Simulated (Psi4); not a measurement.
# C2F3Si (SMILES [C]#C[Si](F)(F)F) at UBLYP/cc-pVDZ

What is the vertical doublet–quartet gap of C2F3Si at UBLYP/cc-pVDZ? 

The results are computed with Psi4 1.11.

27 further runs of the same task are left out: 27 that didn't finish.

### Step 1. Starting point

The species is C2F3Si (6 atoms), meant as a doublet with charge 0. As SMILES, `[C]#C[Si](F)(F)F`. The coordinates come from a PBE0-D4/def2-TZVP relaxation.

Bond lengths: C1–C2 1.209 Å, C2–Si3 1.796 Å, Si3–F4 1.568 Å, Si3–F5 1.568 Å, Si3–F6 1.568 Å. Angles: C1–C2–Si3 180.0°, C2–Si3–F4 110.5°, C2–Si3–F5 110.4°, C2–Si3–F6 110.5°, F4–Si3–F5 108.5°, F4–Si3–F6 108.5°, F5–Si3–F6 108.5°.

### Step 2. Energy and forces at UBLYP/cc-pVDZ

File input.dat:

```
memory 2200 MB

molecule system {
  0 2
  C     -0.330200    -2.361200     0.703200
  C     -0.165800    -1.214800     0.356500
  Si     0.078600     0.488400    -0.158600
  F     -1.011900     0.906200    -1.204900
  F      1.491100     0.664500    -0.816000
  F     -0.019800     1.452900     1.073600
  units angstrom
  symmetry c1
  no_reorient
  no_com
}

set {
  basis                cc-pVDZ
  reference            uks
  puream               true
  e_convergence        1e-09
  d_convergence        1e-08
  scf_type             pk
  dft_radial_points    99
  dft_spherical_points 590
  maxiter              100
}

energy_value, wavefunction = gradient('blyp', return_wfn=True)
oeprop(wavefunction, 'MULLIKEN_CHARGES', 'LOWDIN_CHARGES', 'QUADRUPOLE')
```

Run with:

```console
psi4 -n 1 input.dat output.dat
```

output.dat:

```text
[...]
  Running in c1 symmetry.
[...]
  Nuclear repulsion =  286.699050461002571
[...]
  Multiplicity = 2
[...]
  Nalpha       = 27
  Nbeta        = 26
[...]
    Number of basis functions: 88
[...]
   @UKS iter   1:  -664.84151732121950   -1.41409e-01   9.96839e-03 ADIIS/DIIS
[...]
   @UKS iter  15:  -665.18383990152279   -2.50111e-12   1.67825e-09 DIIS
[...]
   @S^2 Observed:                7.653195299E-01
[...]
    Orbital Energies [Eh]
    ---------------------
    Alpha Occupied:
       1A    -65.639016     2A    -24.327790     3A    -24.327774
       4A    -24.327763     5A    -10.015110     6A     -9.956684
       7A     -5.197074     8A     -3.617534     9A     -3.617533
      10A     -3.614735    11A     -1.136010    12A     -1.106779
      13A     -1.106756    14A     -0.718028    15A     -0.553517
      16A     -0.475991    17A     -0.459100    18A     -0.459090
      19A     -0.403745    20A     -0.403741    21A     -0.395099
      22A     -0.382176    23A     -0.382159    24A     -0.363598
      25A     -0.351553    26A     -0.295785    27A     -0.295785
    Alpha Virtual:
[...]
  @UKS Final Energy:  -665.18383990152279
   => Energetics <=
    Nuclear Repulsion Energy =            286.6990504610025710
    One-Electron Energy =               -1491.0331663685030890
    Two-Electron Energy =                 602.3572394512807477
    DFT Exchange-Correlation Energy =     -63.2069634453030176
    Empirical Dispersion Energy =           0.0000000000000000
    VV10 Nonlocal Energy =                  0.0000000000000000
    Total Energy =                       -665.1838399015227878
[...]
  -Total Gradient:
     Atom            X                  Y                   Z
    ------   -----------------  -----------------  -----------------
       1        0.006726364666     0.046901849319    -0.014184562184
       2       -0.004890403015    -0.034129149657     0.010320238640
       3        0.005828788038     0.040428514355    -0.012176859298
       4        0.037770346142    -0.014210929199     0.036105685055
       5       -0.048885466710    -0.005851039477     0.022640107190
       6        0.003445350650    -0.033192808352    -0.042758122507
[...]
 Multipole Moments:
 ------------------------------------------------------------------------------------
     Multipole            Electronic (a.u.)      Nuclear  (a.u.)        Total (a.u.)
 ------------------------------------------------------------------------------------
 L = 1.  Multiply by 2.5417464519 to convert [e a0] to [Debye]
 Dipole X            :         -4.3265318            4.2688913           -0.0576405
 Dipole Y            :        -24.2011705           23.7992108           -0.4019597
 Dipole Z            :          8.4136600           -8.2919293            0.1217308
 Magnitude           :                                                    0.4239250
 L = 2.  Multiply by 1.3450342976 to convert [e a0^2] to [Debye ang]
 Quadrupole XX       :       -136.5944202          107.6141717          -28.9802485
 Quadrupole XY       :        -24.0220819           24.3892679            0.3671860
[...]
  Mulliken Charges: (a.u.)
   Center  Symbol    Alpha    Beta     Spin     Total
       1     C     3.60499  2.55296  1.05203 -0.15795
       2     C     2.91658  3.00142 -0.08484  0.08201
       3    SI     6.65138  6.62463  0.02675  0.72399
       4     F     4.60903  4.60701  0.00202 -0.21604
       5     F     4.60902  4.60700  0.00202 -0.21601
       6     F     4.60901  4.60699  0.00202 -0.21600
   Total alpha = 27.00000, Total beta = 26.00000, Total charge =  0.00000
  Lowdin Charges: (a.u.)
   Center  Symbol    Alpha    Beta     Spin     Total
[...]
```

Run time: 39 s. Hardware: 1 thread of Intel Xeon Platinum 8488C (Sapphire Rapids), shared host; peak memory 1.1 GiB.

### Step 3. The quartet: the energy at UBLYP/cc-pVDZ

File c2f3si.xyz:

```xyz
6
C2F3Si
C     -0.330200    -2.361200     0.703200
C     -0.165800    -1.214800     0.356500
Si     0.078600     0.488400    -0.158600
F     -1.011900     0.906200    -1.204900
F      1.491100     0.664500    -0.816000
F     -0.019800     1.452900     1.073600
```

File calc.py:

```python
import psi4

psi4.set_memory('2200 MB')
psi4.set_num_threads(1)
psi4.core.set_output_file('psi4.out', False)

with open('c2f3si.xyz') as f:
    atoms = ''.join(f.readlines()[2:])
m = psi4.geometry('0 4\n' + atoms + 'symmetry c1\nno_reorient\nno_com')

psi4.set_options({
    'basis': 'cc-pVDZ',
    'reference': 'uks',
    'puream': True,
    'e_convergence': 1e-09,
    'd_convergence': 1e-08,
    'scf_type': 'pk',
    'dft_radial_points': 99,
    'dft_spherical_points': 590,
    'maxiter': 100,
})

energy_value, wavefunction = psi4.energy("blyp", molecule=m, return_wfn=True)
psi4.oeprop(wavefunction, "MAYER_INDICES", "LOWDIN_CHARGES", "MULLIKEN_CHARGES", title="BLYP")
print(f'blyp energy: {energy_value:.10f} Eh')
```

Run with:

```console
python calc.py
```

psi4.out, cut to the lines that bear on the results:

```text
[...]
  Running in c1 symmetry.
[...]
  Nuclear repulsion =  286.699050461002571
[...]
  Multiplicity = 4
[...]
  Nalpha       = 28
  Nbeta        = 25
[...]
    Number of basis functions: 88
[...]
   @UKS iter   1:  -664.67482420166129    2.52840e-02   8.92991e-03 DIIS/ADIIS
[...]
   @UKS iter  60:  -664.99412176300473    5.38876e-11   2.92836e-09 DIIS
[...]
   @S^2 Observed:                3.758070783E+00
[...]
  @UKS Final Energy:  -664.99412176300473
   => Energetics <=
    Nuclear Repulsion Energy =            286.6990504610025710
    One-Electron Energy =               -1490.9759357054617794
    Two-Electron Energy =                 602.5502072413398764
    DFT Exchange-Correlation Energy =     -63.2674437598853672
    Empirical Dispersion Energy =           0.0000000000000000
    VV10 Nonlocal Energy =                  0.0000000000000000
    Total Energy =                       -664.9941217630047277
[...]
 Multipole Moments:
 ------------------------------------------------------------------------------------
     Multipole            Electronic (a.u.)      Nuclear  (a.u.)        Total (a.u.)
 ------------------------------------------------------------------------------------
 L = 1.  Multiply by 2.5417464519 to convert [e a0] to [Debye]
 Dipole X            :         -4.3826652            4.2688913           -0.1137739
 Dipole Y            :        -24.4421998           23.7992108           -0.6429890
 Dipole Z            :          8.4697140           -8.2919293            0.1777847
 Magnitude           :                                                    0.6767471
[...]
  Mulliken Charges: (a.u.)
   Center  Symbol    Alpha    Beta     Spin     Total
       1     C     4.03123  2.10212  1.92911 -0.13335
       2     C     3.38669  2.49913  0.88755  0.11418
       3    SI     6.72645  6.59852  0.12792  0.67503
       4     F     4.62219  4.59290  0.02928 -0.21509
       5     F     4.61669  4.60373  0.01296 -0.22043
       6     F     4.61676  4.60359  0.01317 -0.22034
   Total alpha = 28.00000, Total beta = 25.00000, Total charge =  0.00000
  Lowdin Charges: (a.u.)
   Center  Symbol    Alpha    Beta     Spin     Total
[...]
```

The script printed:

```text
blyp energy: -664.9941217630 Eh
```

Wall time 59 s (1 thread of Intel Xeon Platinum 8488C (Sapphire Rapids), shared host); peak memory 1.1 GiB.

### Step 4. What came out

Level: UBLYP/cc-pVDZ.

| quantity | value |
| --- | --- |
| doublet: total energy | -665.18384 Eh |
| doublet: dipole moment | 1.08 D |
| doublet: HOMO energy (highest over α and β) | -7.74 eV |
| doublet: LUMO energy (lowest over α and β) | -6.78 eV |
| doublet: ⟨S²⟩ | 0.765 |
| doublet: largest force on an atom | 2.789 eV/Å |
| quartet: total energy | -664.99412 Eh |
| quartet: dipole moment | 1.72 D |
| quartet: HOMO energy (highest over α and β) | -2.85 eV |
| quartet: ⟨S²⟩ | 3.758 |
| vertical energy of the quartet above the doublet | 5.162 eV |

What this shows: At this shape the quartet lies 5.16 eV (119 kcal/mol) above the doublet. The largest force (doublet) is 2.79 eV/Å: the shape isn't a stationary point for this species at this level.
